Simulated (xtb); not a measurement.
# C3H9AsB (SMILES B[AsH][CH]CC): GFN2-xTB

We compute a structure relaxation of C3H9AsB. 

Program for the calculation: xtb 6.7.1.

## (1) The system as given

C3H9AsB: 14 atoms, total charge 0, spin state doublet. As SMILES, `B[AsH][CH]CC`. The shape comes from GFN2-xTB, which is rough for such elements, and wasn't checked as a minimum. This is one conformer, not always the lowest. The run starts from this shape.

Bond lengths: B1–As2 1.940 Å, As2–C3 1.882 Å, C3–C4 1.493 Å, C4–C5 1.534 Å, B1–H6 1.171 Å, B1–H7 1.173 Å, As2–H8 1.497 Å, C3–H9 1.088 Å, C4–H10 1.095 Å, C4–H11 1.094 Å, C5–H12 1.088 Å, C5–H13 1.090 Å, C5–H14 1.088 Å. Some angles: B1–As2–C3 111.1°, As2–C3–C4 122.3°, C3–C4–C5 112.3°, B1–As2–H8 106.2°, C3–As2–H8 99.3°, As2–B1–H6 120.0°, As2–B1–H7 119.3°, As2–C3–H9 114.9°, C4–C3–H9 114.5°, C3–C4–H10 109.8°.

## (2) A structure relaxation at GFN2-xTB

Input file mol.xyz:

```xyz
14
C3H9AsB
B     -2.29433     1.75793     1.39395
As    -1.40011     0.14292     0.79880
C      0.22258     0.54728    -0.06537
C      0.84040    -0.36704    -1.07064
C      1.71799    -1.44301    -0.41756
H     -3.46385     1.82025     1.37467
H     -1.68909     2.55913     1.99954
H     -2.18117    -0.35947    -0.37492
H      0.93639     1.10356     0.53784
H      0.05665    -0.85646    -1.65787
H      1.46290     0.21679    -1.75580
H      2.16293    -2.08342    -1.17609
H      1.11344    -2.05567     0.25133
H      2.51526    -0.98280     0.16211
```

The run is started by

```console
$ xtb --opt vtight --gfn 2 --uhf 1 --parallel 1 -- mol.xyz > out.txt
```

Output:

```text
* xtb version 6.7.1
   ID    Z sym.   atoms
    1    5 B      1
    2   33 As     2
    3    6 C      3-5
    4    1 H      6-14

           -------------------------------------------------
          |                Calculation Setup                |
           -------------------------------------------------

          program call               : xtb --opt vtight --gfn 2 --uhf 1 --parallel 1 -- mol.xyz
          coordinate file            : mol.xyz
          omp threads                :                     1

           -------------------------------------------------
          |                 G F N 2 - x T B                 |
           -------------------------------------------------

      * Hamiltonian:
        H0-scaling (s, p, d)           1.850000    2.230000    2.230000
        zeta-weighting                 0.500000
      * Dispersion:
        s8                             2.700000
        a1                             0.520000
        a2                             5.000000
        s9                             5.000000
      * Repulsion:
        kExp                           1.500000    1.000000
        rExp                           1.000000
      * Coulomb:
        alpha                          2.000000
        third order                    shell-resolved
        anisotropic                    true
        a3                             3.000000
        a5                             4.000000
        cn-shift                       1.200000
        cn-exp                         4.000000
        max-rad                        5.000000

          ...................................................
          :                      SETUP                      :
          :.................................................:
          :  # basis functions                  35          :
          :  # atomic orbitals                  34          :
          :  # shells                           20          :
          :  # electrons                        29          :
          :  max. iterations                   250          :
          :  Hamiltonian                  GFN2-xTB          :
          :  restarted?                      false          :
          :  GBSA solvation                  false          :
          :  PC potential                    false          :
          :  electronic temp.          300.0000000     K    :
          :  accuracy                    1.0000000          :
          :  -> integral cutoff          0.2500000E+02      :
          :  -> integral neglect         0.1000000E-07      :
          :  -> SCF convergence          0.1000000E-05 Eh   :
          :  -> wf. convergence          0.1000000E-03 e    :
          :  Broyden damping             0.4000000          :
          :  net charge                          0          :
          :  unpaired electrons                  1          :
          ...................................................

 iter      E             dE          RMSdq      gap      omega  full diag
   1    -14.3871408 -0.143871E+02  0.848E+00    2.40       0.0  T
   2    -13.9703075  0.416833E+00  0.815E+00    1.55       1.0  T
   3    -14.3636254 -0.393318E+00  0.537E+00    3.08       1.0  T
[... 11 lines of this table left out ...]
  15    -14.6880945 -0.846001E-08  0.304E-04    1.21      87.9  T

   *** convergence criteria satisfied after 15 iterations ***

         #    Occupation            Energy/Eh            Energy/eV
      -------------------------------------------------------------
         1        2.0000           -0.6147809             -16.7290
       ...           ...                  ...                  ...
         9        2.0000           -0.4483964             -12.2015
        10        2.0000           -0.4439946             -12.0817
        11        2.0000           -0.4319800             -11.7548
[... 8 lines of this table left out ...]
        20                          0.0677080               1.8424
       ...                                ...                  ...
        34                          1.0717201              29.1630
      -------------------------------------------------------------
                  HL-Gap            0.0443041 Eh            1.2056 eV
             Fermi-level           -0.3084414 Eh           -8.3931 eV

 SCC (total)                   0 d,  0 h,  0 min,  0.009 sec
 SCC setup                      ...        0 min,  0.000 sec (  1.132%)
 Dispersion                     ...        0 min,  0.000 sec (  0.983%)
 classical contributions        ...        0 min,  0.000 sec (  0.283%)
 integral evaluation            ...        0 min,  0.001 sec ( 13.466%)
 iterations                     ...        0 min,  0.005 sec ( 54.229%)
 molecular gradient             ...        0 min,  0.003 sec ( 28.410%)
 printout                       ...        0 min,  0.000 sec (  1.366%)

[... 3 lines left out ...]
         :: total energy             -14.509960318907 Eh    ::
[... 39 lines left out ...]
          :   energy convergence         0.1000000E-06 Eh   :
          :   grad. convergence          0.2000000E-03 Eh/α :
[... 26 lines left out ...]
 * total energy  :   -14.5099603 Eh     change       -0.5430341E-09 Eh
[... 17 lines left out ...]
 * total energy  :   -14.5099605 Eh     change       -0.2253504E-06 Eh
[... 18 lines left out ...]
 * total energy  :   -14.5099618 Eh     change       -0.1297768E-05 Eh
[... 18 lines left out ...]
 * total energy  :   -14.5099628 Eh     change       -0.9248329E-06 Eh
[... 16 lines left out ...]
 * total energy  :   -14.5099637 Eh     change       -0.9822654E-06 Eh
[... 17 lines left out ...]
 * total energy  :   -14.5099649 Eh     change       -0.1122191E-05 Eh
[... 17 lines left out ...]
 * total energy  :   -14.5099657 Eh     change       -0.8738231E-06 Eh
[... 17 lines left out ...]
 * total energy  :   -14.5099664 Eh     change       -0.6368197E-06 Eh
[... 17 lines left out ...]
 * total energy  :   -14.5099668 Eh     change       -0.4394443E-06 Eh
[... 16 lines left out ...]
 * total energy  :   -14.5099671 Eh     change       -0.2809503E-06 Eh
[... 16 lines left out ...]
 * total energy  :   -14.5099672 Eh     change       -0.1403881E-06 Eh
[... 16 lines left out ...]
 * total energy  :   -14.5099673 Eh     change       -0.7098687E-07 Eh
[... 4 lines left out ...]
   *** GEOMETRY OPTIMIZATION CONVERGED AFTER 12 ITERATIONS ***
[... 2 lines left out ...]
 total energy gain   :        -0.0000070 Eh       -0.0044 kcal/mol
[... 15 lines left out ...]
 final structure:
[... 41 lines left out ...]
          |                Final Singlepoint                |
[... 18 lines left out ...]
          :  -> SCF convergence          0.1000000E-05 Eh   :
          :  -> wf. convergence          0.1000000E-03 e    :
[... 10 lines left out ...]
   *** convergence criteria satisfied after 3 iterations ***
[... 25 lines left out ...]
         :::::::::::::::::::::::::::::::::::::::::::::::::::::
         ::                     SUMMARY                     ::
         :::::::::::::::::::::::::::::::::::::::::::::::::::::
         :: total energy             -14.509967314273 Eh    ::
         :: gradient norm              0.000025009801 Eh/a0 ::
         :: HOMO-LUMO gap              1.203261513452 eV    ::
         ::.................................................::
         :: SCC energy               -14.688080485625 Eh    ::
         :: -> isotropic ES            0.020964221260 Eh    ::
         :: -> anisotropic ES          0.004074323176 Eh    ::
         :: -> anisotropic XC          0.006122863750 Eh    ::
         :: -> dispersion             -0.008221712039 Eh    ::
         :: repulsion energy           0.178113171351 Eh    ::
         :: add. restraining           0.000000000000 Eh    ::
         :: total charge              -0.000000000000 e     ::
         :::::::::::::::::::::::::::::::::::::::::::::::::::::

           -------------------------------------------------
          |                Property Printout                |
           -------------------------------------------------

    * Orbital Energies and Occupations

         #    Occupation            Energy/Eh            Energy/eV
      -------------------------------------------------------------
         1        2.0000           -0.6147295             -16.7276
       ...           ...                  ...                  ...
         3        2.0000           -0.5732907             -15.6000
         4        2.0000           -0.5386991             -14.6587
         5        2.0000           -0.5052743             -13.7492
[... 20 lines of this table left out ...]
        26                          0.2317033               6.3050
       ...                                ...                  ...
        34                          1.0786016              29.3502
      -------------------------------------------------------------
                  HL-Gap            0.0442190 Eh            1.2033 eV
             Fermi-level           -0.3084291 Eh           -8.3928 eV

     #   Z          covCN         q      C6AA      α(0)
     1   5 B        2.832     0.208    18.142     7.114
     2  33 As       2.887     0.022   213.633    26.787
     3   6 C        2.830    -0.106    30.677     9.076
[... 10 lines of this table left out ...]
    14   1 H        0.925     0.038     2.475     2.460

 Mol. C6AA /au·bohr⁶  :       2449.033021
 Mol. C8AA /au·bohr⁸  :      83719.386750
 Mol. α(0) /au        :         81.170847

Wiberg/Mayer (AO) data.
largest (>0.10) Wiberg bond orders for each atom

 ---------------------------------------------------------------------------
     #   Z sym  total        # sym  WBO       # sym  WBO       # sym  WBO
 ---------------------------------------------------------------------------
     1   5 B    3.289 --     2 As   1.137     6 H    0.959     7 H    0.957
                             3 C    0.176
     2  33 As   3.554 --     3 C    1.328     1 B    1.137     8 H    0.915
     3   6 C    3.586 --     2 As   1.328     4 C    1.052     9 H    0.947
                             1 B    0.176
     4   6 C    3.997 --     3 C    1.052     5 C    0.985    10 H    0.965
                            11 H    0.961
     5   6 C    3.987 --    14 H    0.987     4 C    0.985    12 H    0.984
                            13 H    0.978
     6   1 H    0.991 --     1 B    0.959
     7   1 H    0.991 --     1 B    0.957
     8   1 H    1.000 --     2 As   0.915
[... 5 lines of this table left out ...]
    14   1 H    0.999 --     5 C    0.987
 ---------------------------------------------------------------------------

Topologies differ in total number of bonds
Writing topology from bond orders to xtbtopo.mol

molecular dipole:
                 x           y           z       tot (Debye)
 q only:        0.142      -0.240      -0.098
   full:        0.153      -0.101      -0.125       0.564
molecular quadrupole (traceless):
                xx          xy          yy          xz          yz          zz
 q only:       -0.186       0.405      -0.384       0.113      -0.876       0.570
  q+dip:        1.547       0.666      -1.442       0.416       0.802      -0.105
   full:        0.369       0.410      -1.116       0.590      -0.237       0.747

           -------------------------------------------------
          |                Geometry Summary                 |
           -------------------------------------------------

      molecular mass/u    :      130.8362971
   center of mass at/Å    :       -0.7216236       0.1079031       0.4284983
  moments of inertia/u·Å² :        0.4904192E+02   0.3385175E+03   0.3581289E+03
rotational constants/cm⁻¹ :        0.3437392E+00   0.4979841E-01   0.4707141E-01

 * 12 selected distances

     #   Z          #   Z                                           value/Å
     1   5 B        2  33 As                                      1.9397259 (max)
     2  33 As       3   6 C                                       1.8822760
     4   6 C        5   6 C                                       1.5345509
     1   5 B        6   1 H                                       1.1710168
     1   5 B        7   1 H                                       1.1725208
     2  33 As       8   1 H                                       1.4966447
     3   6 C        9   1 H                                       1.0875573 (min)
     4   6 C       10   1 H                                       1.0949222
     4   6 C       11   1 H                                       1.0943700
     5   6 C       12   1 H                                       1.0880019
     5   6 C       13   1 H                                       1.0902804
     5   6 C       14   1 H                                       1.0878420

 * 6 distinct bonds (by element types)

   Z      Z             #   av. dist./Å        max./Å        min./Å
   1 H    5 B           2     1.1717688     1.1725208     1.1710168
   1 H    6 C           6     1.0904956     1.0949222     1.0875573
   6 C    6 C           1     1.5345509     1.5345509     1.5345509
   1 H   33 As          1     1.4966447     1.4966447     1.4966447
   5 B   33 As          1     1.9397259     1.9397259     1.9397259
   6 C   33 As          1     1.8822760     1.8822760     1.8822760

optimized geometry written to: xtbopt.xyz

           -------------------------------------------------
          | TOTAL ENERGY              -14.509967314273 Eh   |
          | GRADIENT NORM               0.000025009801 Eh/α |
          | HOMO-LUMO GAP               1.203261513452 eV   |
           -------------------------------------------------

------------------------------------------------------------------------
------------------------------------------------------------------------
 total:
 * wall-time:     0 d,  0 h,  0 min,  0.119 sec
 *  cpu-time:     0 d,  0 h,  0 min,  0.119 sec
 * ratio c/w:     1.000 speedup
 SCF:
 * wall-time:     0 d,  0 h,  0 min,  0.009 sec
 *  cpu-time:     0 d,  0 h,  0 min,  0.009 sec
 * ratio c/w:     1.000 speedup
 ANC optimizer:
 * wall-time:     0 d,  0 h,  0 min,  0.098 sec
 *  cpu-time:     0 d,  0 h,  0 min,  0.098 sec
 * ratio c/w:     1.000 speedup
```

Standard error:

```text
normal termination of xtb
```

It also wrote xtbopt.xyz:

```text
14
 energy: -14.509967314273 gnorm: 0.000025009801 xtb: 6.7.1
B           -2.29518686594271        1.75425930365045        1.39324401392333
As          -1.38750556010315        0.14427897640061        0.80450477585968
C            0.23475330246520        0.55620337632594       -0.05663220538288
C            0.85076810745359       -0.35083750839934       -1.06968896698088
C            1.69931442513878       -1.45447461946764       -0.42408833555017
H           -3.46505191519006        1.80396928135905        1.37825365268857
H           -1.69636931095794        2.56444931112774        1.99308935508509
H           -2.16232100797446       -0.36502779936786       -0.37031968233239
H            0.94911009231581        1.10679042433526        0.55109227515310
H            0.06651660108207       -0.81602354538277       -1.67582909791120
H            1.49290038856337        0.23369173977396       -1.73574997948143
H            2.13915283345825       -2.09246150053581       -1.18780477800940
H            1.07445288325251       -2.06464883449696        0.22855758119827
H            2.49945602643878       -1.02017860532265        0.17136139174028
```

Run time: 0.15 s. Hardware: 1 thread of Intel Xeon at 2.70GHz, shared host.

The path in brief:

```
step  energy from the first frame kept (eV)
   0                                 0.0000
   1                                 0.0000
   2                                 0.0000
   3                                -0.0001
   4                                -0.0001
   5                                -0.0001
   6                                -0.0001
   7                                -0.0002
   8                                -0.0002
   9                                -0.0002
  10                                -0.0002
  11                                -0.0002
```

After the run. Bond lengths: B1–As2 1.940 Å, As2–C3 1.882 Å, C3–C4 1.493 Å, C4–C5 1.535 Å, B1–H6 1.171 Å, B1–H7 1.173 Å, As2–H8 1.497 Å, C3–H9 1.088 Å, C4–H10 1.095 Å, C4–H11 1.094 Å, C5–H12 1.088 Å, C5–H13 1.090 Å, C5–H14 1.088 Å. Some angles: B1–As2–C3 111.1°, As2–C3–C4 122.2°, C3–C4–C5 112.3°, B1–As2–H8 106.2°, C3–As2–H8 99.3°, As2–B1–H6 119.9°, As2–B1–H7 119.3°, As2–C3–H9 114.9°, C4–C3–H9 114.6°, C3–C4–H10 109.8°.

## (3) Outcome

At GFN2-xTB:

```
                      quantity          value
       total energy at the end   -14.50997 Eh
                 dipole moment         0.56 D
   HOMO energy (partly filled)       -8.16 eV
                   LUMO energy       -6.96 eV
             dispersion energy  -21.59 kJ/mol
mean polarisability (D4 model)     81.2 bohr³
```

What this shows: At the final geometry: Bond lengths: B1–As2 1.940 Å, As2–C3 1.882 Å, C3–C4 1.493 Å, C4–C5 1.535 Å, B1–H6 1.171 Å, B1–H7 1.173 Å, As2–H8 1.497 Å, C3–H9 1.088 Å, C4–H10 1.095 Å, C4–H11 1.094 Å, C5–H12 1.088 Å, C5–H13 1.090 Å, C5–H14 1.088 Å. Some angles: B1–As2–C3 111.1°, As2–C3–C4 122.2°, C3–C4–C5 112.3°, B1–As2–H8 106.2°, C3–As2–H8 99.3°, As2–B1–H6 119.9°, As2–B1–H7 119.3°, As2–C3–H9 114.9°, C4–C3–H9 114.6°, C3–C4–H10 109.8°. The optimisation took 12 steps and changed the energy by -0.000 eV. Mulliken charges run from -0.11 on C3 to +0.21 on B1.
